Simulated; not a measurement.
# TaAgS2 (NaFeO2 type): one cell, many starting occupations (series 2)

Task: map the metastable states of TaAgS2 (NaFeO2 type) by varying the start. Cell and atoms stay fixed. The start comes from a prototype table, not from a measured structure.

Method: DFT LDA+U (U_eff = 4 eV on Ta d, around-mean-field double counting), plane waves, PAW, no spin–orbit coupling unless a run says so.

1 further run of the same task is left out (it didn't finish). Runs told in other sessions of the task aren't counted.

## 1. Starting point

Symmetry: R-3m, No. 166, trigonal system. The conventional cell has a = 3.796 Å, b = 3.796 Å, c = 20.674 Å, α = 90.00°, β = 90.00°, γ = 120.00°. Around Ag (site symmetry -3m) lie 6 S at 3.01 Å. Around Ta (site symmetry -3m) lie 6 S at 2.59 Å. Around S (site symmetry 3m) lie 3 Ta at 2.59 Å and 3 Ag at 3.01 Å.

As a file:

```
CELL_PARAMETERS angstrom
1.89823 1.09594 6.89130
-1.89823 1.09594 6.89130
0.00000 -2.19189 6.89130
ATOMIC_POSITIONS crystal
Ag 0.50000 0.50000 0.50000
Ta 0.00000 0.00000 0.00000
S 0.26670 0.26670 0.26670
S 0.73330 0.73330 0.73330
```

Magnetic order typed: ferromagnetic.

The runs: random orbitals: single harmonics, second filling; random orbitals: fully mixed, first filling; random orbitals: single harmonics, first filling; random orbitals: fully mixed, one electron fewer; random orbitals: drawn by pairs, first filling.

An earlier series on this cell reached its lowest free state from «random orbitals: fully mixed, first filling», perhaps among other starts (it ended with site moments under 0.05 μB).

## 2. Random orbitals: single harmonics, second filling

File input.yaml:

```yaml
crystal:
  lattice:
    - [1.89823089, 1.09594412, 6.8913025]
    - [-1.89823089, 1.09594412, 6.8913025]
    - [0.0, -2.19188823, 6.8913025]
  atoms:
    - { symbol: Ag, position: [0.5, 0.5, 0.5] }
    - { symbol: Ta, position: [0.0, 0.0, 0.0], spin: 0.3 }
    - { symbol: S, position: [0.2667, 0.2667, 0.2667] }
    - { symbol: S, position: [0.7333, 0.7333, 0.7333] }
basis:
  ecutwfc: 420
  ecutrho_ratio: 4
kpoints:
  mp_grid: { grid: [6, 6, 6] }
hamiltonian:
  xc: lda
  hubbard:
    sites:
      - { site: 1, l: d, u_eff: 4.0, starting_ns: [{ spin: up, occupation_matrix: s1up }, { spin: down, occupation_matrix: s1down }] }
    double_counting: amf
    occupation_matrices:
      s1up:
        matrix:
          - [0.02, 0.0, 0.0, 0.0, 0.0]
          - [0.0, 0.97, 0.0, 0.0, 0.0]
          - [0.0, 0.0, 0.02, 0.0, 0.0]
          - [0.0, 0.0, 0.0, 0.02, 0.0]
          - [0.0, 0.0, 0.0, 0.0, 0.02]
      s1down:
        matrix:
          - [0.02, 0.0, 0.0, 0.0, 0.0]
          - [0.0, 0.02, 0.0, 0.0, 0.0]
          - [0.0, 0.0, 0.02, 0.0, 0.0]
          - [0.0, 0.0, 0.0, 0.97, 0.0]
          - [0.0, 0.0, 0.0, 0.0, 0.02]
    ns_hold: { iters: 12 }
scf:
  occupations: { method: gaussian, width: 0.05 }
  lower_state_search: "off"
  max_iter: 150
output:
  forces: true
  stress: true
  eigenvalues: true
  populations: true
  hubbard: { sites: [{ site: 1, l: d }] }
magnetization:
  spin_polarized: true
```

The typed matrices put 0.97 on the chosen orbitals and 0.02 on the others, and are held for 12 cycles.

Launch:

```console
> dft run input.yaml --threads 2 --pin off --max-ram 3072MiB --backend cpu --events-out ev --progress --plain --runs-dir out
```

What it wrote, shortened:

```text
Warning: crystal.symmetry: narrowed to the stabiliser of the occupation matrices — unitary ops 12 → 4; lowered by the specified shell (site 1, l: d); largest admitted image defect 8.9e-16, smallest excluded 7.1e-1 — at a splitting's scale: the group the occupation matrices' own texture admits
Warning: RAYON_NUM_THREADS=2 ignored (pool sized by the plan → 2); use --threads N
[...]
Ag: projections on atomic orbitals take those of the free atom [Ar 3d10] 4s2 4p6 4d10 5s1, of charge +0.00 (hamiltonian.pseudopotentials.projection_atoms); the dataset's partial waves leave at most 1.2e-5 of an orbital's norm unspanned inside its sphere
Ta: projections on atomic orbitals take those of the free atom [Kr 4d10 4f14] 5s2 5p6 5d3 6s2, of charge +0.00 (hamiltonian.pseudopotentials.projection_atoms); the dataset's partial waves leave at most 6.0e-5 of an orbital's norm unspanned inside its sphere
S: projections on atomic orbitals take those of the free atom [Ne] 3s2 3p4, of charge +0.00 (hamiltonian.pseudopotentials.projection_atoms); the dataset's partial waves leave at most 1.6e-7 of an orbital's norm unspanned inside its sphere
[...]
Pseudopotentials: kind: paw
Pseudopotential: Ag, paw, valence charge 19, recommended cutoff 420 eV (normal), Ag.paw
Pseudopotential: Ta, paw, valence charge 13, recommended cutoff 420 eV (normal), Ta.paw
Pseudopotential: S, paw, valence charge 6, recommended cutoff 420 eV (normal), S.paw
Functional definition: SPW92
[...]
Crystal: 4 atoms, lattice volume = 86.018 Å³
Basis set: ecut = 420 eV, 1679 PW (Γ), FFT grids on a1−a3, a2−a3, a3
Bands: 27, of which v1, the nominal top of the filled ones, is band 22 counted from 1 (21 counted from 0)
Symmetry: 4 space group operations
k-points: 68 of 216
[...]
Starting moments: Σ|m| = 0.3 μB on 1 of 4 sites
[...]
WARN: the net moment that the starting moments add up to was not kept: the SCF closed with a net magnetisation of 1.6e-4 μB in size, at most 0.1 of the 0.3 μB that the starting moments add up to as vectors. Its absolute magnetisation is 1.1e0 μB, where they sum to 0.3 μB in size (1 site): [...]
WARN: hamiltonian.hubbard: on 2 of 2 specified blocks the occupation matrix of this SCF's result fails the test of the specified filling. At site 1 ↑ (sites count from 0 in the list of atoms of the cell that this SCF solves) the least filled combination of the orbitals specified full has [...]
  electrons in the specified blocks: 2.1000 specified, 3.7093 found
  site 1 (l=d) ↑: largest change of an orbital's occupation 0.7609; electrons 1.0500 specified, 1.8580 found; spectral distance 0.4778
  site 1 (l=d) ↓: largest change of an orbital's occupation 0.6634; electrons 1.0500 specified, 1.8512 found; spectral distance 0.4838
--- Forces (eV/Å), atoms counted from 1 ---
  atom   1  Ag    -0.00000000    -0.00000000     0.00000000
  atom   2  Ta    -0.00000000    -0.00000000     0.00000000
  atom   3  S     -0.00000000     0.19641071    -0.39018871
  atom   4  S      0.00000000    -0.19641071     0.39018871
[...]
--- Stress (GPa, compression-positive) ---
      -11.490731      -0.000000      -0.000000
       -0.000000     -10.900129      -0.901023
       -0.000000      -0.901024      -9.498801
  P = ⅓ Tr σ = -10.6299 GPa (-106.299 kbar)
--- Band table (eV; the first three rows and the last of 136) ---
[... band rows left out ...]
[...]
Occupation matrices written to <dir>
--- Löwdin populations: 4 sites ---
  site symbol       q [e]    m [muB]
     0     Ag     18.5037    -0.0065
     1     Ta     12.3278     0.0056
     2      S      6.4820     0.0015
     3      S      6.4820     0.0015
  spilling = 0.004649 (of n_electrons = 44.000000)
--- Occupation matrices: 1 shell (run DFT+U table (all-electron-ortho-atomic); ε = 5.82e-3) ---
  Ta1 d_5D: site group D3d (-3m)
  Ta1 d_5D up     Tr n = 1.8580  λ = 0.110 0.130 0.331 0.352 0.935  [x2-y2 0.64 (T2g 1.00) Eg(1.00) | z2 1.00 (T2g 1.00) A1g(1.00) | yz 0.64 (Eg 1.00) Eg(1.00) | xz 0.62 (Eg 1.00) Eg(1.00) | xy 0.62 (T2g 1.00) Eg(1.00)]
  Ta1 d_5D dn     Tr n = 1.8512  λ = 0.115 0.146 0.335 0.346 0.909  [xy 0.69 (T2g 1.00) Eg(1.00) | z2 0.89 (T2g 1.00) A1g(0.89) | yz 0.60 (Eg 0.99) Eg(1.00) | xz 0.69 (Eg 1.00) Eg(1.00) | x2-y2 0.53 (T2g 0.99) Eg(0.90)]
  specified occupation → Ta1 d_5D up: matrix, ‖Δ‖_F = 0.9548, Tr Δ = -0.8080, displaced = 0.8685, d_λ = 0.4778; orbital distance = 1.1108
  specified occupation → Ta1 d_5D dn: matrix, ‖Δ‖_F = 0.8836, Tr Δ = -0.8012, displaced = 0.8466, d_λ = 0.4838; orbital distance = 0.9737
  Tr n, λ and their labels are of the run-group-symmetrised matrices; stabiliser: 4 of 24 elements of G0×{1,Θ} (closed), max defect 1.4e-15 at τ = 1.2e-3
```

Run time: 39 s. Hardware: 2 threads of Arm Neoverse V2, shared host; peak memory 0.63 GiB.

It ends with a gap on the mesh of 0.10 eV, pressure -10.6 GPa, no moment over 0.05 μB in any sphere, largest force component 0.39 eV/Å, 4 symmetry operations imposed. The program reports that the typed filling wasn't kept.

The shells' filling, with natural orbitals sorted by occupation:

```
         shell  channel  electrons  over 0.8  0.2 to 0.8  under 0.2
Ta 5d (atom 2)       up       1.86         1           2          2
Ta 5d (atom 2)     down       1.85         1           2          2
```

## 3. Random orbitals: fully mixed, first filling

Edit input.yaml of step 2 so:

```diff
@@ -7,3 +7,3 @@
     - { symbol: Ag, position: [0.5, 0.5, 0.5] }
-    - { symbol: Ta, position: [0.0, 0.0, 0.0], spin: 0.3 }
+    - { symbol: Ta, position: [0.0, 0.0, 0.0], spin: 2.0 }
     - { symbol: S, position: [0.2667, 0.2667, 0.2667] }
@@ -24,7 +24,7 @@
         matrix:
-          - [0.02, 0.0, 0.0, 0.0, 0.0]
-          - [0.0, 0.97, 0.0, 0.0, 0.0]
-          - [0.0, 0.0, 0.02, 0.0, 0.0]
-          - [0.0, 0.0, 0.0, 0.02, 0.0]
-          - [0.0, 0.0, 0.0, 0.0, 0.02]
+          - [0.27925, 0.27306, -0.16198, 0.27124, -0.06862]
+          - [0.27306, 0.44244, 0.15535, 0.34596, -0.06692]
+          - [-0.16198, 0.15535, 0.90921, -0.02375, 0.05582]
+          - [0.27124, 0.34596, -0.02375, 0.33072, -0.0694]
+          - [-0.06862, -0.06692, 0.05582, -0.0694, 0.03838]
       s1down:
@@ -34,3 +34,3 @@
           - [0.0, 0.0, 0.02, 0.0, 0.0]
-          - [0.0, 0.0, 0.0, 0.97, 0.0]
+          - [0.0, 0.0, 0.0, 0.02, 0.0]
           - [0.0, 0.0, 0.0, 0.0, 0.02]
```

The typed matrices are held for 12 cycles.

Launch:

```console
> dft run input.yaml --threads 2 --pin off --max-ram 3072MiB --backend cpu --events-out ev --progress --plain --runs-dir out
```

What it wrote, shortened:

```text
Warning: crystal.symmetry: narrowed to the stabiliser of the occupation matrices — unitary ops 12 → 2; lowered by the specified shell (site 1, l: d); largest admitted image defect 4.4e-16, smallest excluded 3.7e-1 — at a splitting's scale: the group the occupation matrices' own texture admits
Warning: RAYON_NUM_THREADS=2 ignored (pool sized by the plan → 2); use --threads N
[...]
Ag: projections on atomic orbitals take those of the free atom [Ar 3d10] 4s2 4p6 4d10 5s1, of charge +0.00 (hamiltonian.pseudopotentials.projection_atoms); the dataset's partial waves leave at most 1.2e-5 of an orbital's norm unspanned inside its sphere
Ta: projections on atomic orbitals take those of the free atom [Kr 4d10 4f14] 5s2 5p6 5d3 6s2, of charge +0.00 (hamiltonian.pseudopotentials.projection_atoms); the dataset's partial waves leave at most 6.0e-5 of an orbital's norm unspanned inside its sphere
S: projections on atomic orbitals take those of the free atom [Ne] 3s2 3p4, of charge +0.00 (hamiltonian.pseudopotentials.projection_atoms); the dataset's partial waves leave at most 1.6e-7 of an orbital's norm unspanned inside its sphere
[...]
[... 1 set-up line as earlier in the session ...]
[...]
WARN: hamiltonian.hubbard: on 2 of 2 specified blocks the occupation matrix of this SCF's result fails the test of the specified filling. At site 1 ↑ (sites count from 0 in the list of atoms of the cell that this SCF solves) the least filled combination of the orbitals specified full has [...]
  P = ⅓ Tr σ = -10.9232 GPa (-109.232 kbar)
--- Band table (eV; the first three rows and the last of 224) ---
[... band rows left out ...]
[...]
Occupation matrices written to <dir>
--- Löwdin populations: 4 sites ---
  site symbol       q [e]    m [muB]
     0     Ag     18.5063     0.0000
     1     Ta     12.3314    -0.0000
     2      S      6.4782     0.0000
     3      S      6.4782     0.0000
  spilling = 0.004681 (of n_electrons = 44.000000)
--- Occupation matrices: 1 shell (run DFT+U table (all-electron-ortho-atomic); ε = 3.75e-3) ---
  Ta1 d_5D: site group D3d (-3m)
  Ta1 d_5D up     Tr n = 1.8556  λ = 0.118 0.142 0.336 0.347 0.913  [xy 0.58 (T2g 1.00) Eg(0.91) | z2 0.77 (T2g 1.00) A1g(0.77) | yz 0.44 (Eg 1.00) Eg(1.00) | xz 0.48 (Eg 1.00) Eg(1.00) | x2-y2 0.51 (T2g 0.99) Eg(0.87)]
  Ta1 d_5D dn     Tr n = 1.8556  λ = 0.118 0.142 0.336 0.347 0.913  [x2-y2 0.57 (T2g 1.00) Eg(0.91) | z2 0.77 (T2g 1.00) A1g(0.77) | yz 0.51 (Eg 1.00) Eg(1.00) | xz 0.49 (Eg 1.00) Eg(1.00) | xy 0.44 (T2g 0.99) Eg(0.87)]
  specified occupation → Ta1 d_5D up: matrix, ‖Δ‖_F = 0.9925, Tr Δ = +0.1444, displaced = 0.9600, d_λ = 0.7178; orbital distance = 1.4148
  specified occupation → Ta1 d_5D dn: matrix, ‖Δ‖_F = 1.0143, Tr Δ = -1.7556, displaced = 0.8778, d_λ = 1.0143; orbital distance = 0.0000
  Tr n, λ and their labels are of the run-group-symmetrised matrices; stabiliser: 4 of 24 elements of G0×{1,Θ} (closed), max defect 3.6e-4 at τ = 7.9e-4
```

Wall time 63 s (2 threads of Arm Neoverse V2, shared host); peak memory 0.81 GiB.

End state: a gap on the mesh of 0.31 eV, pressure -10.9 GPa, no moment over 0.05 μB in any sphere, largest force component 0.40 eV/Å, 2 symmetry operations imposed. The program reports that the typed filling wasn't kept.

The shells' filling, with natural orbitals sorted by occupation:

```
         shell  channel  electrons  over 0.8  0.2 to 0.8  under 0.2
Ta 5d (atom 2)       up       1.86         1           2          2
Ta 5d (atom 2)     down       1.86         1           2          2
```

(Continued in part 2 of 2.)
